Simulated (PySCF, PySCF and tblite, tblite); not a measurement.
# C8H9F: a path driven as a shift of bonds, and NMR exchange

One table from this session's results is given with a row withheld; the runs are named, their logs left out.

Programs: PySCF 2.14.0 with density-fitted response routines of our own, and tblite 0.8.0. All values are computed, except where a source is named. Atoms count from 0 throughout.

## The molecule as given

18 atoms, charge 0, multiplicity 1; geometry from: force field or distance geometry start.

Bonds of the start (Å): C0–C1 1.52, C0–H10 1.09, C0–H11 1.09, C0–H9 1.09, C1–C2 1.34, C1–C8 1.44, C2–C3 1.51, C2–H12 1.08, C3–C4 1.48, C3–H13 1.10, C3–H14 1.09, C4–C5 1.34, C4–H15 1.09, C5–C6 1.44, C5–H16 1.08, C6–C8 1.34, C6–F7 1.36, C8–H17 1.08.

The first run:

The job: settings as JSON, then the geometry in Å.

```
{"job": {"xc": "GFN2-xTB", "basis": "xTB", "kind": "relax"}, "charge": 0, "multiplicity": 1}
C      2.534700    -0.325100    -0.085000
C      1.030100    -0.142900     0.061000
C      0.242100    -1.224700     0.185700
C     -1.256200    -1.313000     0.331200
C     -2.104400    -0.235000    -0.236000
C     -1.819400     1.060400    -0.432700
C     -0.608800     1.753900    -0.067700
F     -0.726100     3.101100     0.030100
C      0.611400     1.232200     0.149300
H      2.870800     0.162100    -0.997900
H      2.813600    -1.378700    -0.143800
H      3.053900     0.114900     0.768500
H      0.705800    -2.199900     0.176700
H     -1.501700    -1.458500     1.395100
H     -1.559800    -2.239600    -0.164000
H     -3.104300    -0.556300    -0.523400
H     -2.576500     1.709000    -0.858500
H      1.386100     1.946300     0.399800
```

Run with:

```sh
$ OMP_NUM_THREADS=1 python ens_run.py task.json out
```

This one command runs the whole study; its stages follow in the order run.

Among the steps run: GFN2-xTB relaxation, start minimum; Relaxed scan, to the middle; Relaxed scan, from the middle, back; Relaxed scan, from the middle, on; Nudged elastic band, leg 1; Saddle search, leg 1; DFT refinement, start: PBE0-D3(BJ)/def2-SVP; DFT refinement, end: PBE0-D3(BJ)/def2-SVP; Shieldings, start: PBE0/pcSseg-1; Shieldings, saddle of leg 1: PBE0/pcSseg-1; Shieldings, end: PBE0/pcSseg-1; The path in numbers; Shieldings, start: PBE0/pcseg-1; Single-point energy, saddle of leg 1: PBE0/pcseg-1; Shieldings, end: PBE0/pcseg-1; Second level: PBE0/pcseg-1 + D3(BJ).

One of the session's tables, all rows but one given; the rest of the session is left out.

Barriers by level (kcal/mol; entropies in cal/(mol K)). Zero-point and thermal terms come from xTB in every row. ΔG‡ leaves symmetry out; the rate counts one path; effective ΔG‡, where given, is the barrier that would give that rate by Eyring's equation alone:

```
                 level    ΔE‡  with zero-point    ΔH‡  ΔG‡ (298 K)  ΔE of reaction
              GFN2-xTB  32.62            29.56  29.18        29.97            3.65
  PBE0-D3(BJ)/def2-SVP      ?                ?      ?            ?               ?
PBE0/pcSseg-1 + D3(BJ)  36.94            33.88  33.51        34.29            2.23
 PBE0/pcseg-1 + D3(BJ)  37.04            33.98  33.61        34.39            2.02
```

Q: Estimate the row for PBE0-D3(BJ)/def2-SVP from the others.

**Answer.** ΔE‡: 36.60; with zero-point: 33.55; ΔH‡: 33.17; ΔG‡ (298 K): 33.96; ΔE of reaction: 3.06. In the column «ΔE‡» it lies between GFN2-xTB (32.62) and PBE0/pcSseg-1 + D3(BJ) (36.94).

To keep in mind: The moving atom is hydrogen and the barrier is narrow, so tunnelling, which is left out, should speed the exchange.

Timing (inputs of 18 atoms), wall time on one thread of AMD EPYC 9R45: PBE0/pcseg-1 NMR shielding in PySCF (2 runs), 12 s each; PBE0/pcSseg-1 NMR shielding in PySCF (3 runs), 15 to 19 s each. Each time covers all that its run computed. The hosts were shared with other jobs.
